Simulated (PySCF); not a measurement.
# C4H9B: NMR shifts, electronic excitations and K edges in gas and solvents, part 2 of 2

PySCF 2.14.0. Atoms count from 0.

## 5. Ultraviolet spectrum: CAM-B3LYP/def2-SVPD

What the job is given:

```
{"job": {"kind": "uv", "xc": "CAM-B3LYP", "basis": "def2-SVPD", "dynamic": true, "nstates": 6, "ntriplets": 0}, "charge": 0, "multiplicity": 1}
B      0.403381     1.165807    -0.487050
C     -0.257225    -0.314698     0.642108
C     -1.673526    -0.787440     0.663982
C      0.613535    -0.554500    -0.405835
C      1.792119     0.272296    -0.558150
H     -0.249403     1.433775    -1.467642
H      0.407846     1.931085     0.445989
H      0.155103     0.038144     1.591947
H     -2.340944    -0.007523     1.060375
H     -2.025485    -1.058958    -0.341763
H     -1.781817    -1.668367     1.318532
H      0.205525    -1.041954    -1.297844
H      2.430729     0.429934     0.315466
H      2.331610     0.162992    -1.501314
```

Level: TDDFT CAM-B3LYP/def2-SVPD, vertical, gas phase, core orbitals frozen in the response.

The program printed:

```text
coarse grid: 11016 points
cycle   1  E = -182.3405494042  dE =  6.424e-01  |g| = 2.635e-01  |ddm| = 5.659e+00
cycle   2  E = -182.3542167222  dE = -1.367e-02  |g| = 1.971e-01  |ddm| = 8.892e-01
cycle   3  E = -182.3642677335  dE = -1.005e-02  |g| = 4.387e-02  |ddm| = 3.786e-01
cycle   4  E = -182.3646901677  dE = -4.224e-04  |g| = 2.075e-02  |ddm| = 1.065e-01
cycle   5  E = -182.3648014044  dE = -1.112e-04  |g| = 3.196e-03  |ddm| = 3.818e-02
cycle   6  E = -182.3648042607  dE = -2.856e-06  |g| = 1.059e-03  |ddm| = 8.611e-03
final grid: 104392 points
cycle   7  E = -182.4035371953  dE = -3.456e-05  |g| = 3.290e-03  |ddm| = 8.728e-02
cycle   8  E = -182.4035381181  dE = -9.228e-07  |g| = 2.862e-03  |ddm| = 1.382e-02
cycle   9  E = -182.4035402595  dE = -2.141e-06  |g| = 1.314e-04  |ddm| = 4.744e-03
cycle  10  E = -182.4035402661  dE = -6.666e-09  |g| = 8.874e-05  |ddm| = 7.472e-04
cycle  11  E = -182.4035402682  dE = -2.034e-09  |g| = 1.953e-05  |ddm| = 1.778e-04
cycle  12  E = -182.4035402683  dE = -1.283e-10  |g| = 8.098e-06  |ddm| = 5.497e-05
converged SCF energy = -182.4035402683

Static polarisability (au): isotropic 64.596, principal 55.840 59.554 78.393

Singlet excitations
state   eV       nm        f      main configurations
  1   6.3832    194.2   0.19184   H->L 0.94
  2   7.3124    169.6   0.00280   H->L+1 0.80
  3   7.3958    167.6   0.01492   H-2->L 0.73, H-1->L 0.13
  4   7.4255    167.0   0.01970   H-1->L 0.65, H-2->L 0.15, H->L+2 0.13
  5   7.6545    162.0   0.05258   H->L+2 0.74, H-1->L 0.10
  6   7.7598    159.8   0.10196   H->L+3 0.47, H->L+4 0.42
```

Wall time 21 s (1 thread, shared host).

Frontier orbitals and where they lie:

```tsv
orbital	eV	atoms
HOMO−3	-12.11	C2 20 %, C3 15 %, C1 14 %
HOMO−2	-10.18	B0 28 %, H5 24 %, C3 18 %
HOMO−1	-10.06	B0 29 %, H6 23 %, C4 12 %
HOMO	-8.69	C4 24 %, C1 22 %, B0 21 %
LUMO	0.81	C3 26 %, C1 24 %, C4 9 %
LUMO+1	1.40	C2 24 %, B0 23 %, H9 9 %
LUMO+2	1.75	B0 30 %, C2 11 %, C4 10 %
```

With each of the 6 states as a Gaussian band of 0.4 eV half-width at 1/e, the curve within the window shown has maxima at 194 nm (ε 7,800), 162 nm (ε 7,000) L/(mol cm). Beyond the last state computed it falls off for lack of states. The curve at chosen wavelengths:

(nm, ε (L/mol/cm)): (154, 3221), (156, 4678), (159, 6476), (161, 7005), (164, 6592), (166, 5712), (168, 4617), (171, 3032), (173, 2222), (176, 1570), (178, 1563), (180, 1912), (183, 3048), (185, 4104), (188, 5808), (190, 6787), (192, 7470), (195, 7751), (197, 7432), (200, 6362), (202, 5416), (204, 4418), (207, 3021), (209, 2239), (212, 1340), (214, 915)

Ground-state properties from the same run:

```tsv
property	computed
dipole moment (D)	2.13
polarisability (Å³)	9.57
HOMO–LUMO gap (eV)	9.50
−ε(HOMO) (eV)	8.69
C6 with itself (au)	1653
```

## 6. Excited states and response: CAM-B3LYP/def2-SVPD in benzene

The job, as its differences from that of step 5:

```diff
@@ -1,2 +1,2 @@
-{"job": {"kind": "uv", "xc": "CAM-B3LYP", "basis": "def2-SVPD", "dynamic": true, "nstates": 6, "ntriplets": 0}, "charge": 0, "multiplicity": 1}
+{"job": {"kind": "uv", "xc": "CAM-B3LYP", "basis": "def2-SVPD", "solvent": "benzene", "nstates": 6, "ntriplets": 0}, "charge": 0, "multiplicity": 1}
 B      0.403381     1.165807    -0.487050
```

Method: TDDFT CAM-B3LYP/def2-SVPD, vertical, IEF-PCM benzene (non-equilibrium linear response), core orbitals frozen in the response.

The program printed:

```text
coarse grid: 11016 points
cycle   1  E = -182.3440132491  dE =  6.391e-01  |g| = 2.574e-01  |ddm| = 5.663e+00
cycle   2  E = -182.3576571485  dE = -1.364e-02  |g| = 1.854e-01  |ddm| = 8.312e-01
cycle   3  E = -182.3664541138  dE = -8.797e-03  |g| = 4.080e-02  |ddm| = 3.504e-01
cycle   4  E = -182.3668305652  dE = -3.765e-04  |g| = 1.841e-02  |ddm| = 9.942e-02
cycle   5  E = -182.3669179777  dE = -8.741e-05  |g| = 2.796e-03  |ddm| = 3.390e-02
cycle   6  E = -182.3669202038  dE = -2.226e-06  |g| = 8.883e-04  |ddm| = 7.710e-03
final grid: 104392 points
cycle   7  E = -182.4056418517  dE = -3.467e-05  |g| = 3.376e-03  |ddm| = 8.691e-02
cycle   8  E = -182.4056428733  dE = -1.022e-06  |g| = 2.910e-03  |ddm| = 1.415e-02
cycle   9  E = -182.4056450939  dE = -2.221e-06  |g| = 1.183e-04  |ddm| = 4.871e-03
cycle  10  E = -182.4056451007  dE = -6.800e-09  |g| = 6.509e-05  |ddm| = 7.422e-04
cycle  11  E = -182.4056451018  dE = -1.134e-09  |g| = 1.428e-05  |ddm| = 1.330e-04
cycle  12  E = -182.4056451019  dE = -9.413e-11  |g| = 3.952e-06  |ddm| = 4.624e-05
converged SCF energy = -182.4056451019

Static polarisability (au): isotropic 73.928, principal 63.875 68.533 89.375

Singlet excitations
state   eV       nm        f      main configurations
  1   6.3270    196.0   0.27064   H->L 0.95
  2   7.3566    168.5   0.01374   H->L+1 0.60, H-1->L 0.20
  3   7.3862    167.9   0.03299   H-1->L 0.55, H->L+1 0.23, H-2->L 0.10
  4   7.4930    165.5   0.00188   H-2->L 0.66, H->L+2 0.20
  5   7.6234    162.6   0.14379   H->L+2 0.69, H-2->L 0.14, H-1->L 0.10
  6   7.7947    159.1   0.14487   H->L+4 0.56, H->L+3 0.34
```

Wall time 18 s (1 thread, shared host).

In short: HOMO -8.64 eV, LUMO 0.89 eV; lowest singlet 6.33 eV.

## 7. Excited states and response: CAM-B3LYP/def2-SVPD in chloroform

The job, as its differences from that of step 6:

```diff
@@ -1,2 +1,2 @@
-{"job": {"kind": "uv", "xc": "CAM-B3LYP", "basis": "def2-SVPD", "solvent": "benzene", "nstates": 6, "ntriplets": 0}, "charge": 0, "multiplicity": 1}
+{"job": {"kind": "uv", "xc": "CAM-B3LYP", "basis": "def2-SVPD", "solvent": "chloroform", "nstates": 6, "ntriplets": 0}, "charge": 0, "multiplicity": 1}
 B      0.403381     1.165807    -0.487050
```

Level: TDDFT CAM-B3LYP/def2-SVPD, vertical, IEF-PCM chloroform (non-equilibrium linear response), core orbitals frozen in the response.

The program printed:

```text
coarse grid: 11016 points
cycle   1  E = -182.3458465293  dE =  6.374e-01  |g| = 2.548e-01  |ddm| = 5.666e+00
cycle   2  E = -182.3594528230  dE = -1.361e-02  |g| = 1.804e-01  |ddm| = 8.098e-01
cycle   3  E = -182.3677463712  dE = -8.294e-03  |g| = 3.956e-02  |ddm| = 3.381e-01
cycle   4  E = -182.3681069657  dE = -3.606e-04  |g| = 1.724e-02  |ddm| = 9.606e-02
cycle   5  E = -182.3681836486  dE = -7.668e-05  |g| = 2.655e-03  |ddm| = 3.191e-02
cycle   6  E = -182.3681856731  dE = -2.024e-06  |g| = 8.225e-04  |ddm| = 7.363e-03
final grid: 104392 points
cycle   7  E = -182.4069001934  dE = -3.472e-05  |g| = 3.405e-03  |ddm| = 8.667e-02
cycle   8  E = -182.4069012693  dE = -1.076e-06  |g| = 2.915e-03  |ddm| = 1.427e-02
cycle   9  E = -182.4069034963  dE = -2.227e-06  |g| = 1.154e-04  |ddm| = 4.906e-03
cycle  10  E = -182.4069035031  dE = -6.806e-09  |g| = 6.057e-05  |ddm| = 7.464e-04
cycle  11  E = -182.4069035041  dE = -1.005e-09  |g| = 1.409e-05  |ddm| = 1.232e-04
cycle  12  E = -182.4069035042  dE = -9.265e-11  |g| = 3.997e-06  |ddm| = 4.407e-05
converged SCF energy = -182.4069035042

Static polarisability (au): isotropic 80.335, principal 69.855 74.945 96.206

Singlet excitations
state   eV       nm        f      main configurations
  1   6.3513    195.2   0.26524   H->L 0.95
  2   7.3768    168.1   0.02107   H->L+1 0.46, H-1->L 0.34
  3   7.3938    167.7   0.03050   H-1->L 0.46, H->L+1 0.38
  4   7.5302    164.6   0.01244   H-2->L 0.45, H->L+2 0.44
  5   7.6494    162.1   0.14643   H-2->L 0.41, H->L+2 0.41, H-1->L 0.12
  6   7.8307    158.3   0.14662   H->L+3 0.54, H->L+4 0.33
```

Wall time 18 s (1 thread, shared host).

In short: HOMO -8.63 eV, LUMO 0.92 eV; lowest singlet 6.35 eV.

## 8. Core excitations: BHandHLYP/aug-pcX-1+pcseg-1

The job, as its differences from that of step 7:

```diff
@@ -1,2 +1,2 @@
-{"job": {"kind": "uv", "xc": "CAM-B3LYP", "basis": "def2-SVPD", "solvent": "chloroform", "nstates": 6, "ntriplets": 0}, "charge": 0, "multiplicity": 1}
+{"job": {"kind": "xas", "xc": "BHandHLYP", "basis": {"default": "aug-pcX-1", "H": "pcseg-1"}}, "charge": 0, "multiplicity": 1}
 B      0.403381     1.165807    -0.487050
```

Level: core-valence-separated TDA BHandHLYP/aug-pcX-1 H:pcseg-1, K edges, non-relativistic, gas phase.

The program printed:

```text
coarse grid: 11016 points
cycle   1  E = -182.4365772573  dE =  6.759e-01  |g| = 2.915e-01  |ddm| = 4.097e+00
cycle   2  E = -182.4551704343  dE = -1.859e-02  |g| = 1.890e-01  |ddm| = 7.806e-01
cycle   3  E = -182.4639964078  dE = -8.826e-03  |g| = 5.843e-02  |ddm| = 3.254e-01
cycle   4  E = -182.4647690502  dE = -7.726e-04  |g| = 2.177e-02  |ddm| = 9.353e-02
cycle   5  E = -182.4648873584  dE = -1.183e-04  |g| = 3.314e-03  |ddm| = 2.988e-02
cycle   6  E = -182.4648902234  dE = -2.865e-06  |g| = 1.039e-03  |ddm| = 5.922e-03
final grid: 104392 points
cycle   7  E = -182.5004251246  dE = -6.849e-05  |g| = 3.053e-03  |ddm| = 4.999e-02
cycle   8  E = -182.5004258901  dE = -7.655e-07  |g| = 2.224e-03  |ddm| = 6.455e-03
cycle   9  E = -182.5004270999  dE = -1.210e-06  |g| = 2.299e-04  |ddm| = 2.689e-03
cycle  10  E = -182.5004271157  dE = -1.579e-08  |g| = 6.329e-05  |ddm| = 4.385e-04
cycle  11  E = -182.5004271167  dE = -1.018e-09  |g| = 2.374e-05  |ddm| = 1.185e-04
cycle  12  E = -182.5004271169  dE = -1.883e-10  |g| = 8.031e-06  |ddm| = 4.676e-05
converged SCF energy = -182.5004271169

B K edge
   eV          f      from atoms
  188.642   0.01795   B0
  189.336   0.04721   B0
  190.289   0.00791   B0
  190.452   0.00848   B0
  190.606   0.00314   B0
  190.980   0.01087   B0
  191.454   0.00242   B0
  191.748   0.00728   B0

C K edge
   eV          f      from atoms
  283.332   0.06041   C1
  283.464   0.06549   C3
  284.271   0.02449   C4
  285.565   0.00951   C4
  285.584   0.00652   C2
  285.639   0.00498   C2
  285.953   0.02205   C4
  286.277   0.02786   C2
  286.467   0.00174   C4
  286.614   0.02815   C2
  286.631   0.01876   C1
  286.659   0.02224   C3
  286.894   0.00100   C4
  287.135   0.00482   C2
  287.245   0.00325   C1
  287.279   0.01043   C4
  287.319   0.00585   C4
  287.442   0.00733   C4
  287.508   0.00141   C3
  287.574   0.00543   C2
```

Wall time 14 s (1 thread, shared host).

## 9. Comparing the runs: NMR shifts

Shifts (ppm) of some atoms, chosen among heavy atoms and hydrogens apart, with basis size and wall time:

```tsv
run	C1	C3	C4	C2	H6	H5	B0	functions	time
PBE0/pcSseg-1 in benzene	111.8	109.4	32.3	20.3	1.45	-0.26	-45.9	130	10 s
PBE0/pcSseg-1 in chloroform	113.3	109.6	32.1	20.5	1.34	-0.38	-45.9	130	9.3 s
```

The continuum's effect on the ground state:

```tsv
solvent	ε	polarisation energy (Eh)	μ (D)
benzene	2.27	-0.0023	2.40
chloroform	4.71	-0.0038	2.58
```

## 10. Run by run: electronic excitations

Excitations and ground-state properties, with basis size and wall time:

```tsv
run	lowest singlet (eV)	brightest (eV)	f	gap (eV)	α (Å³)	μ (D)	functions	time
CAM-B3LYP/def2-SVPD	6.38	6.38	0.192	9.50	9.57	2.13	172	21 s
CAM-B3LYP/def2-SVPD in benzene	6.33	6.33	0.271	9.53	10.96	2.44	172	18 s
CAM-B3LYP/def2-SVPD in chloroform	6.35	6.35	0.265	9.55	11.90	2.64	172	18 s
```

The continuum's effect on the ground state:

```tsv
solvent	ε	polarisation energy (Eh)	μ (D)
benzene	2.27	-0.0023	2.44
chloroform	4.71	-0.0038	2.64
```

## 11. Outcome

This closing draws on all 2 parts.

| quantity | value |
| --- | --- |
| point group | C1 |
| rotational constants (main isotopes) | 12.72, 3.47, 3.18 GHz |
| 13C shifts against TMS (PBE0/pcSseg-1, benzene) | 111.8, 109.4, 32.3, 20.3 ppm |
| 1H shifts against TMS (PBE0/pcSseg-1, benzene) | 4.82, 4.49, 2.14, 2.03, 1.94, 1.58, 1.45, 1.41, -0.26 ppm |
| 11B shifts against BF3·OEt2 (PBE0/pcSseg-1, benzene) | -45.9 ppm |
| lowest singlet (CAM-B3LYP/def2-SVPD) | 6.38 eV (194 nm), f = 0.192 |
| B K edge | first line 188.64 eV, strongest 189.34 eV (f = 0.047) |
| C K edge | first line 283.33 eV, strongest 283.46 eV (f = 0.065) |
| range of the shift of C1 | 111.8 to 113.3 ppm |
| range of the lowest singlet | 6.33 to 6.38 eV |

The structure rearranged or came apart on optimisation; the results belong to the end geometry, not to the formula as drawn. Shifts at one fixed geometry are not the observed spectrum, which averages over the motion. The first singlet state (HOMO→LUMO 0.94) lies at 6.38 eV and is bright. At the B edge the strongest single line lifts a 1s electron of B0 into several orbitals, led by LUMO+15 (weight 0.20), 0.7 eV above the first line. At the C edge the strongest single line lifts a 1s electron of C3 into several orbitals, led by LUMO (weight 0.46), 0.1 eV above the first line. Absolute edge energies from this method are off by several eV; spacings are better. The continuum holds electrostatics alone: no hydrogen bonds to the solvent, and the gas-phase geometry is kept. The lowest singlet runs from 6.33 eV (CAM-B3LYP/def2-SVPD in benzene) to 6.38 eV (CAM-B3LYP/def2-SVPD), while the orbital gap spans 9.50 to 9.55 eV. The lowest state need not be the same one in every run.
